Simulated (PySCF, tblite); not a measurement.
# GaH₅HfO₆, a small molecule taken as a stand-in for a surface group (gallium hydroxide): NMR shifts, core binding energies and electronic excitations, part 2 of 2

tblite 0.8.0 and PySCF 2.14.0. Atoms count from 0, parts from 1. Earlier steps stand in the parts before.

## 5. Core holes by ΔSCF: SCAN, X2C

The job: settings as JSON, then the geometry in Å.

```
{"job": {"kind": "xps", "holes": 5}, "charge": 0, "multiplicity": 1}
O      0.744105    -1.278734     0.390703
Ga    -0.733024    -0.402309     1.341860
O     -1.393249    -1.062032     2.844343
O     -1.500898     0.103441    -0.269121
Hf     0.263827     0.392580    -1.023827
O      0.532743    -0.740069    -2.573684
O      0.458683     1.080004     1.159796
O      0.721220     2.196913    -1.613909
H      0.640124    -2.178075     0.058292
H     -2.354264    -1.125161     2.836423
H      0.703216    -1.210457    -3.385540
H      1.272234     1.072843     1.675041
H      0.655336     3.133766    -1.433141
```

Method: delta-SCF UKS SCAN, pcX-2 on the ionised atom, pcseg-1 elsewhere (x2c-SVPall past Kr), spin-free X2C.

The program printed:

```text
ground state, core basis on atom 0 (O), 233 functions
  cycle   1  E = -17473.73070198  |g| = 1.85e+00
  cycle   2  E = -17468.68707354  |g| = 5.09e+00
  cycle   3  E = -17474.13707746  |g| = 1.03e+00
  cycle   4  E = -17474.33186908  |g| = 4.80e-01
  cycle   5  E = -17474.36209021  |g| = 2.47e-01
  cycle   6  E = -17474.37489466  |g| = 6.90e-02
  cycle   7  E = -17474.37570519  |g| = 3.07e-02
  cycle   8  E = -17474.37587842  |g| = 6.39e-03
  cycle   9  E = -17474.37588904  |g| = 2.45e-03
  cycle  10  E = -17474.37588580  |g| = 1.22e-03
  cycle  11  E = -17474.37588619  |g| = 1.31e-04
  E(ground) = -17474.92455542 Eh
hole in O 1s of atom 0
  cycle   1  E = -17453.76301139  |g| = 2.23e+00
  cycle   2  E = -17450.88482868  |g| = 2.87e+00
  cycle   3  E = -17453.92842785  |g| = 1.25e+00
  cycle   4  E = -17454.52733288  |g| = 4.37e-01
  cycle   5  E = -17454.57951205  |g| = 1.95e-01
  cycle   6  E = -17454.59233104  |g| = 8.77e-02
  cycle   7  E = -17454.59527035  |g| = 3.10e-02
  cycle   8  E = -17454.59560797  |g| = 1.13e-02
  cycle   9  E = -17454.59565887  |g| = 2.51e-03
  cycle  10  E = -17454.59565679  |g| = 2.32e-03
  cycle  11  E = -17454.59566326  |g| = 9.62e-04
  cycle  12  E = -17454.59566538  |g| = 3.34e-04
  E(ion) = -17455.14604219 Eh   <S^2> = 0.7627   hole on atom = 1.000   binding energy = 538.201 eV
ground state, core basis on atom 2 (O), 233 functions
  cycle   1  E = -17474.37627983  |g| = 1.28e-01
  cycle   2  E = -17474.37089679  |g| = 1.92e-01
  cycle   3  E = -17474.37744728  |g| = 4.51e-02
  cycle   4  E = -17474.37777255  |g| = 1.76e-02
  cycle   5  E = -17474.37782514  |g| = 4.46e-03
  cycle   6  E = -17474.37783216  |g| = 2.01e-03
  cycle   7  E = -17474.37783015  |g| = 3.54e-04
  E(ground) = -17474.92773767 Eh
hole in O 1s of atom 2
  cycle   1  E = -17453.76893914  |g| = 2.22e+00
  cycle   2  E = -17449.67138313  |g| = 3.05e+00
  cycle   3  E = -17453.36139845  |g| = 1.63e+00
  cycle   4  E = -17454.38861628  |g| = 7.04e-01
  cycle   5  E = -17454.32475661  |g| = 8.17e-01
  cycle   6  E = -17454.58551276  |g| = 1.80e-01
  cycle   7  E = -17454.59328956  |g| = 1.14e-01
  cycle   8  E = -17454.59829032  |g| = 1.70e-02
  cycle   9  E = -17454.59837645  |g| = 7.77e-03
  cycle  10  E = -17454.59839710  |g| = 3.88e-03
  cycle  11  E = -17454.59840333  |g| = 9.75e-04
  cycle  12  E = -17454.59840721  |g| = 6.85e-04
  cycle  13  E = -17454.59840668  |g| = 3.87e-04
  E(ion) = -17455.15003241 Eh   <S^2> = 0.7626   hole on atom = 1.000   binding energy = 538.179 eV
ground state, core basis on atom 3 (O), 233 functions
  cycle   1  E = -17474.37745914  |g| = 1.47e-01
  cycle   2  E = -17474.36248219  |g| = 3.01e-01
  cycle   3  E = -17474.37907362  |g| = 6.65e-02
  cycle   4  E = -17474.37942752  |g| = 5.10e-02
  cycle   5  E = -17474.37993814  |g| = 4.59e-03
  cycle   6  E = -17474.37994454  |g| = 1.87e-03
  cycle   7  E = -17474.37993978  |g| = 5.16e-04
  cycle   8  E = -17474.37993919  |g| = 1.68e-04
  E(ground) = -17474.92779345 Eh
hole in O 1s of atom 3
  cycle   1  E = -17453.81331684  |g| = 2.25e+00
  cycle   2  E = -17453.13556286  |g| = 2.37e+00
  cycle   3  E = -17454.50569739  |g| = 6.72e-01
  cycle   4  E = -17454.45554080  |g| = 7.44e-01
  cycle   5  E = -17454.67147827  |g| = 1.34e-01
  cycle   6  E = -17454.67659761  |g| = 8.10e-02
  cycle   7  E = -17454.67902528  |g| = 2.03e-02
  cycle   8  E = -17454.67918401  |g| = 6.85e-03
  cycle   9  E = -17454.67918811  |g| = 4.42e-03
  cycle  10  E = -17454.67919351  |g| = 9.99e-04
  cycle  11  E = -17454.67919536  |g| = 5.47e-04
  cycle  12  E = -17454.67919241  |g| = 2.98e-04
  E(ion) = -17455.22875533 Eh   <S^2> = 0.7657   hole on atom = 1.000   binding energy = 536.038 eV
ground state, core basis on atom 5 (O), 233 functions
  cycle   1  E = -17474.37489108  |g| = 1.70e-01
  cycle   2  E = -17474.35041497  |g| = 3.76e-01
  cycle   3  E = -17474.37826430  |g| = 4.86e-02
  cycle   4  E = -17474.37858305  |g| = 3.07e-02
  cycle   5  E = -17474.37875845  |g| = 5.30e-03
  cycle   6  E = -17474.37875817  |g| = 1.71e-03
  cycle   7  E = -17474.37876251  |g| = 5.30e-04
  cycle   8  E = -17474.37875889  |g| = 1.07e-04
  E(ground) = -17474.92697210 Eh
hole in O 1s of atom 5
  cycle   1  E = -17453.79011631  |g| = 2.23e+00
  cycle   2  E = -17450.62927167  |g| = 2.77e+00
  cycle   3  E = -17453.81292026  |g| = 1.32e+00
  cycle   4  E = -17454.54777922  |g| = 4.49e-01
  cycle   5  E = -17454.57088896  |g| = 3.66e-01
  cycle   6  E = -17454.61147604  |g| = 1.79e-01
  cycle   7  E = -17454.62186454  |g| = 7.75e-02
  cycle   8  E = -17454.62424252  |g| = 2.28e-02
  cycle   9  E = -17454.62442968  |g| = 7.61e-03
  cycle  10  E = -17454.62444701  |g| = 4.27e-03
  cycle  11  E = -17454.62445207  |g| = 9.81e-04
  cycle  12  E = -17454.62445227  |g| = 3.02e-04
  E(ion) = -17455.17402677 Eh   <S^2> = 0.7617   hole on atom = 1.000   binding energy = 537.505 eV
ground state, core basis on atom 6 (O), 233 functions
  cycle   1  E = -17474.37483111  |g| = 1.32e-01
  cycle   2  E = -17474.36806590  |g| = 2.11e-01
  cycle   3  E = -17474.37612957  |g| = 4.50e-02
  cycle   4  E = -17474.37650230  |g| = 1.15e-02
  cycle   5  E = -17474.37652274  |g| = 4.61e-03
  cycle   6  E = -17474.37652407  |g| = 1.36e-03
  cycle   7  E = -17474.37652419  |g| = 3.61e-04
  E(ground) = -17474.92501209 Eh
hole in O 1s of atom 6
  cycle   1  E = -17453.76701896  |g| = 2.23e+00
  cycle   2  E = -17450.81903937  |g| = 2.85e+00
  cycle   3  E = -17453.90084149  |g| = 1.28e+00
  cycle   4  E = -17454.53459644  |g| = 4.19e-01
  cycle   5  E = -17454.57049020  |g| = 2.59e-01
  cycle   6  E = -17454.58705110  |g| = 1.67e-01
  cycle   7  E = -17454.59687735  |g| = 5.67e-02
  cycle   8  E = -17454.59822212  |g| = 1.31e-02
  cycle   9  E = -17454.59825082  |g| = 9.15e-03
  cycle  10  E = -17454.59829216  |g| = 1.61e-03
  cycle  11  E = -17454.59828533  |g| = 1.04e-03
  cycle  12  E = -17454.59828901  |g| = 4.82e-04
  E(ion) = -17455.14799009 Eh   <S^2> = 0.7624   hole on atom = 1.000   binding energy = 538.160 eV
```

Wall time 1.7 min (1 thread of Arm Neoverse V1, shared host); peak memory 0.92 GiB.

Atoms past Kr, which the light-atom basis doesn't hold, take an all-electron relativistic set.

The holes in one table. −ε is the ground-state orbital energy:

```
     hole  stands for                 environment  ΔSCF (eV)  −ε (eV)   ⟨S²⟩
O1s on O0          O0  oxygen bonded to Ga, Hf, H     538.20    516.9  0.763
O1s on O2          O2      oxygen bonded to Ga, H     538.18    516.8  0.763
O1s on O3          O3     oxygen bonded to Ga, Hf     536.04    515.6  0.766
O1s on O5          O5      oxygen bonded to Hf, H     537.51    516.2  0.762
O1s on O6          O6  oxygen bonded to Ga, Hf, H     538.16    516.8  0.762
```

## 6. Excited states and response: CAM-B3LYP/def2-SVPD

The job, as its differences from that of step 5:

```diff
@@ -1,2 +1,2 @@
-{"job": {"kind": "xps", "holes": 5}, "charge": 0, "multiplicity": 1}
+{"job": {"kind": "uv", "xc": "CAM-B3LYP", "basis": "def2-SVPD", "nstates": 6, "ntriplets": 2, "ip": true}, "charge": 0, "multiplicity": 1}
 O      0.744105    -1.278734     0.390703
```

With the program's defaults for keys left out, this is: TDDFT CAM-B3LYP/def2-SVPD, vertical, gas phase, core orbitals frozen in the response.

The program printed:

```text
coarse grid: 59696 points
cycle   1  E = -2426.3948031766  dE = -1.250e+01  |g| = 1.743e+00  |ddm| = 9.297e+00
cycle   2  E = -2425.9135690750  dE =  4.812e-01  |g| = 2.418e+00  |ddm| = 5.870e+00
cycle   3  E = -2426.9581859717  dE = -1.045e+00  |g| = 2.785e-01  |ddm| = 3.244e+00
cycle   4  E = -2426.9706515172  dE = -1.247e-02  |g| = 1.341e-01  |ddm| = 4.841e-01
cycle   5  E = -2426.9738269893  dE = -3.175e-03  |g| = 3.412e-02  |ddm| = 1.963e-01
cycle   6  E = -2426.9740702811  dE = -2.433e-04  |g| = 5.939e-03  |ddm| = 4.597e-02
cycle   7  E = -2426.9740765473  dE = -6.266e-06  |g| = 3.734e-03  |ddm| = 1.107e-02
cycle   8  E = -2426.9740791877  dE = -2.640e-06  |g| = 6.205e-04  |ddm| = 5.177e-03
final grid: 122776 points
cycle   9  E = -2426.9741960842  dE = -1.892e-07  |g| = 6.935e-04  |ddm| = 7.985e-03
cycle  10  E = -2426.9741960029  dE =  8.129e-08  |g| = 9.889e-04  |ddm| = 2.166e-03
cycle  11  E = -2426.9741961824  dE = -1.795e-07  |g| = 1.030e-04  |ddm| = 1.263e-03
cycle  12  E = -2426.9741961844  dE = -2.032e-09  |g| = 3.833e-05  |ddm| = 1.718e-04
cycle  13  E = -2426.9741961848  dE = -3.852e-10  |g| = 1.707e-05  |ddm| = 7.420e-05
converged SCF energy = -2426.9741961848

Static polarisability (au): isotropic 82.186, principal 66.807 79.914 99.836

Singlet excitations
state   eV       nm        f      main configurations
  1   5.6443    219.7   0.00435   H->L 0.85
  2   5.9961    206.8   0.00070   H-1->L 0.84
  3   6.3264    196.0   0.00042   H-2->L 0.81, H-2->L+1 0.10
  4   6.6603    186.2   0.01733   H-3->L 0.77
  5   6.8188    181.8   0.03880   H-4->L 0.45, H-5->L 0.15, H->L+1 0.13
  6   6.9088    179.5   0.06314   H-5->L 0.56, H-4->L 0.22

Triplet excitations (Tamm-Dancoff, eV): 5.5051 5.8260
Vertical ionisation energy (delta-SCF) = 10.3080 eV
Vertical electron affinity (delta-SCF) = 0.0449 eV
```

It took 10 min on 1 thread of Arm Neoverse V1, shared host; peak memory 1.4 GiB.

The orbitals next to the gap, with their largest atomic shares:

```
orbital      eV                        atoms
 HOMO−3  -10.60    O7 29 %, O2 26 %, O0 11 %
 HOMO−2  -10.23     O7 47 %, O5 24 %, O3 7 %
 HOMO−1   -9.98    O3 47 %, O5 21 %, O7 11 %
   HOMO   -9.70     O3 67 %, O0 10 %, O7 7 %
   LUMO   -0.64   Hf4 38 %, Ga1 28 %, O2 7 %
 LUMO+1    0.53  Hf4 34 %, Ga1 25 %, O2 11 %
 LUMO+2    0.81    Hf4 50 %, O5 13 %, O0 8 %
```

With each of the 6 states as a Gaussian band of 0.4 eV half-width at 1/e, the curve within the window shown has maxima at 218 nm (ε 190), 181 nm (ε 4,600) L/(mol cm). Beyond the last state computed it falls off for lack of states. The curve at chosen wavelengths:

```
 nm  ε (L/mol/cm)
172          2171
175          3340
178          4271
181          4627
184          4325
187          3545
190          2587
192          1982
195          1237
198           725
201           420
204           262
207           197
210           181
213           185
216           192
219           193
222           183
225           165
227           148
230           121
233            94
236            69
239            48
242            33
245            21
```

Further results of this job:

```
           property  computed
  dipole moment (D)      1.86
polarisability (Å³)     12.18
 HOMO–LUMO gap (eV)      9.05
      −ε(HOMO) (eV)      9.70
```

## 7. What came out

This closing draws on all 2 parts.

| quantity | value |
| --- | --- |
| point group | C1 |
| rotational constants (main isotopes) | 2.40, 0.62, 0.56 GHz |
| $^{1}$H shifts against TMS (PBE0/def2-SVP+pcSseg-1) | 3.66, 2.38, 1.65, 1.38, 0.85 ppm |
| $^{17}$O shifts against H2O (PBE0/def2-SVP+pcSseg-1) | 381.9, 183.9, 159.2, 71.7, 64.5, -2.6 ppm |
| $^{71}$Ga shifts against GaH4- (PBE0/def2-SVP+pcSseg-1) | 138 ppm |
| O1s binding energies, SCAN/pcX-2 (standing for 5 of 6 atoms) | O0 538.20, O2 538.18, O6 538.16, O5 537.51, O3 536.04 eV |
| lowest singlet (CAM-B3LYP/def2-SVPD) | 5.64 eV (220 nm), f = 0.004 |
| brightest single state of those computed | state 6, 6.91 eV, f = 0.063 |
| lowest triplet | 5.51 eV |
| vertical ionisation energy (ΔSCF) | 10.31 eV |
| vertical electron affinity (ΔSCF) | 0.04 eV |

In words: On relaxing, metal atoms bound new neighbours (O0–Hf4, Ga1–O6). Over 28 steps the energy fell by 1.047 eV; of the close pairs, Hf4–H10 changed most, 2.404 to 2.888 Å (PBE0/def2-SVP). At PBE0/def2-SVP+pcSseg-1: The widest tensor belongs to Ga1: span 470 ppm, with a paramagnetic part of -1071 ppm. The O1s levels kept as sound span 2.16 eV, from O3 (oxygen bonded to Ga, Hf) up to O0 (oxygen bonded to Ga, Hf, H). Only 5 of the 6 O atoms are covered by sound results. The first singlet state (HOMO→LUMO 0.85) lies at 5.64 eV and is weak; of the 6 states computed, the strongest absorption comes from state 6 at 6.91 eV (the last computed, so partners may be missing). The lowest triplet lies 0.14 eV below the lowest singlet (triplets in Tamm-Dancoff, singlets in full TDDFT). Spin-orbit coupling, left out, mixes singlets and triplets in elements this heavy. The orbital energy would give 9.70 eV for ionisation, ΔSCF gives 10.31 eV. Spin-orbit coupling is left out, which matters for shieldings and couplings at and beside the heavy atoms. A capped cluster stands for the solid here, so long-range fields and strain are missing, and bands or shifts of the capping hydrogens have no counterpart in it.
